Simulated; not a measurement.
Task: a relaxed scan of one distance of H4N2Sn, SMILES [NH2][Sn][NH2], with the program's Python interface. Give the script and its output. Settings (for the species named): PBE, def2-SVP basis, multiplicity 1.

```json
{"atom": "N", "x (Å)": "-1.2989", "y (Å)": "-0.2818", "z (Å)": "-0.9962"}
{"atom": "Sn", "x (Å)": "0.3717", "y (Å)": "0.8896", "z (Å)": "-0.9729"}
{"atom": "N", "x (Å)": "1.4016", "y (Å)": "0.4659", "z (Å)": "0.7287"}
{"atom": "H", "x (Å)": "-0.9774", "y (Å)": "-1.2254", "z (Å)": "-0.9421"}
{"atom": "H", "x (Å)": "-1.8659", "y (Å)": "-0.0237", "z (Å)": "-0.1474"}
{"atom": "H", "x (Å)": "1.6098", "y (Å)": "-0.5493", "z (Å)": "0.7351"}
{"atom": "H", "x (Å)": "0.8203", "y (Å)": "0.6567", "z (Å)": "1.5491"}
```

The script, `run_relaxed_scan.py`:
```python
import dft as az
import numpy as np

BASIS_SET = "def2-SVP"
XC = "pbe"

GEOMETRY = """
N    -1.29890   -0.28180   -0.99620
Sn    0.37170    0.88960   -0.97290
N     1.40160    0.46590    0.72870
H    -0.97740   -1.22540   -0.94210
H    -1.86590   -0.02370   -0.14740
H     1.60980   -0.54930    0.73510
H     0.82030    0.65670    1.54910
"""


def main() -> None:
    h4n2sn = az.Crystal.molecule()
    for line in GEOMETRY.strip().splitlines():
        symbol, *xyz = line.split()
        h4n2sn = h4n2sn.atom(symbol, [float(v) for v in xyz])

    model = (
        h4n2sn.calculation()
        .basis(gaussian=BASIS_SET)
        .functional(XC)
    )
    symbols = [site.symbol for site in h4n2sn.cartesian_sites]
    pairs = [(0, 1), (0, 3), (0, 4), (1, 2), (2, 5), (2, 6)]
    print("held (A)   E (eV)        ", "  ".join(f"{symbols[i]}{i}-{symbols[j]}{j}" for i, j in pairs))
    for length in [1.87, 2.03, 2.2, 2.44, 2.75]:
        data = model.relax(constraints=[az.DistanceConstraint((1, 2), at=length)], force_tolerance=0.02, max_steps=60).run(threads=1, backend="cpu").report
        xyz = np.array(data["positions_ang"])
        print(f"{length:6.2f} {data['free_energy_ev']:14.5f}  ", "  ".join(f"{np.linalg.norm(xyz[i] - xyz[j]):.3f}" for i, j in pairs))


if __name__ == "__main__":
    main()
```

Running `python run_relaxed_scan.py` prints:
```text
held (A)   E (eV)         N0-Sn1  N0-H3  N0-H4  Sn1-N2  N2-H5  N2-H6
DeckWarning: relax.constraints: the input's atoms, or those drawn, lie off the distances that are held; a relaxation that starts there is brought onto them ahead of its first SCF, by positions alone, an atom by 8.18e-2 Å at the most. With the symmetry detection on, the symmetry is detected on the input's atoms as so brought (as typed, where only the drawn atoms reach the distances), and notices that speak of the structure as typed mean those atoms
  1.87    -8870.69521   2.064  1.025  1.023  1.870  1.026  1.024
  2.03    -8871.09547   2.061  1.024  1.023  2.030  1.023  1.025
  2.20    -8870.99106   2.059  1.025  1.024  2.200  1.027  1.028
  2.44    -8870.53899   2.052  1.025  1.024  2.440  1.036  1.035
  2.75    -8869.86352   2.032  1.030  1.024  2.750  1.042  1.042
```
(Warnings from the package without file and line, repeats left out.)

Reading the output:
- Total energies depend on the basis set; only differences at equal settings carry meaning.
- The energies are electronic: no zero-point or thermal terms, and the basis set is short of its limit.
- def2 sets replace the cores of elements past krypton by effective core potentials.
- Wall time of the script: 3.9 min on 1 thread of Arm Neoverse V2, with other jobs on the host, peak memory 0.23 GiB.
